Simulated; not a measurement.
# BeB3N3: what a guessed cell relaxes into

Where does this trial cell of BeB3N3 go when cell and atoms are let free?

Program: an electronic-structure code. Level of theory: DFT PBE, scalar-relativistic, plane waves, PAW. These are calculated values, not measurements.

### 1 The system as given

The structure is hexagonal, space group P6mm (No. 183). Conventional cell: a = 3.764 Å, b = 3.764 Å, c = 4.316 Å, α = 90.00°, β = 90.00°, γ = 120.00°. Be (site symmetry 6mm) has 7 B at 1.78 to 2.17 Å and 6 N at 2.04 Å as nearest neighbours. B (site symmetry 6mm) has 1 Be at 1.78 Å as nearest neighbours. B (site symmetry 3m) is surrounded by 3 N at 1.40 Å. N (site symmetry 2mm) is surrounded by 2 B at 1.40 Å.

Structure file:

```xyz
7
Lattice="3.7636 0.0000 0.0000 -1.8818 3.2593 0.0000 0.0000 0.0000 4.3155" Properties=species:S:1:pos:R:3 pbc="T T T"
Be    0.0000    0.0000    3.4104
B     0.0000    0.0000    0.8721
B     0.0000    2.1729    3.5000
B     1.8818    1.0864    3.5000
N     1.8818    0.0000    2.6170
N    -0.9409    1.6297    2.6170
N     0.9409    1.6297    2.6170
```

Recipe of the guess: random cell by space group and Wyckoff sites (P6mm, No. 183). The dimensions are guesses.

### 2 The guess as it stands, on a coarse mesh

File input.yaml:

```yaml
crystal:
  lattice:
    - [3.76357258, 0.0, 0.0]
    - [-1.88178629, 3.25934946, 0.0]
    - [0.0, 0.0, 4.31551172]
  atoms:
    - { symbol: Be, position: [0.0, 0.0, 0.79026673] }
    - { symbol: B, position: [0.0, 0.0, 0.20209298] }
    - { symbol: B, position: [0.33333333, 0.66666667, 0.81103518] }
    - { symbol: B, position: [0.66666667, 0.33333333, 0.81103518] }
    - { symbol: "N", position: [0.5, 0.0, 0.60642413] }
    - { symbol: "N", position: [0.0, 0.5, 0.60642413] }
    - { symbol: "N", position: [0.5, 0.5, 0.60642413] }
basis:
  ecutwfc: 420
kpoints:
  mp_grid: { grid: [6, 6, 4] }
hamiltonian:
  xc: pbe
scf:
  occupations: { method: gaussian, width: 0.1 }
  lower_state_search: "off"
output:
  forces: true
  stress: true
  eigenvalues: true
```

Run with:

```bash
$ dft run input.yaml --threads 1 --pin off --max-ram 2048MiB --backend cpu --events-out ev --progress --plain --runs-dir out
```

Standard output, shortened:

```text
Warning: RAYON_NUM_THREADS=1 ignored (pool sized by the plan → 1); use --threads N
[...]
Pseudopotentials: kind: paw
Pseudopotential: Be, paw, valence charge 2, recommended cutoff 420 eV (normal), Be.paw
Pseudopotential: B, paw, valence charge 3, recommended cutoff 420 eV (normal), B.paw
Pseudopotential: N, paw, valence charge 5, recommended cutoff 420 eV (normal), N.paw
Functional definition: PBE
[...]
Crystal: 7 atoms, lattice volume = 52.938 Å³
Basis set: ecut = 420 eV, 1035 PW (Γ), exchange–correlation on 54×54×60 points (8 copies of the dense FFT grid, shifted against one another)
Bands: 20, of which v1, the nominal top of the filled ones, is band 13 counted from 1 (12 counted from 0)
Symmetry: 12 space group operations
[...]
  atom   2  B      0.00000000    -0.00000000     1.38461760
  atom   3  B     -0.00000000     0.00000000     4.04810775
  atom   4  B     -0.00000000    -0.00000000     4.04810775
  atom   5  N      0.00000000    -0.00000000    -2.69866596
  atom   6  N     -0.00000000     0.00000000    -2.69866596
  atom   7  N      0.00000000     0.00000000    -2.69866596
[...]
--- Stress (GPa, compression-positive) ---
      103.611351       0.000000       0.000000
        0.000000     103.611351       0.000000
       -0.000000       0.000000      18.594622
  P = ⅓ Tr σ = 75.2724 GPa (752.724 kbar)
--- Band table (eV; the first three rows and the last of 21) ---
  k-point 0: bands = ["-14.5265", "-6.3544", "-6.3544", "-5.2745", "-1.0659", "-0.7807", "-0.7807", "1.0173", "5.8259", "5.8259", "9.0431", "10.2129", "10.7393", "10.7393", "11.6151", "11.6151", "11.7784", "12.3297", "12.6761"]
[...]
```

It took 1.2 s on 1 thread of Intel Xeon 6975P-C (Granite Rapids), shared host; peak memory 0.45 GiB.

The probe gives pressure 75.3 GPa, largest force 4.05 eV/Å, gap on this mesh none (metal). A cheap, loose relaxation comes first.

(Part 1 of 3 ends here.)
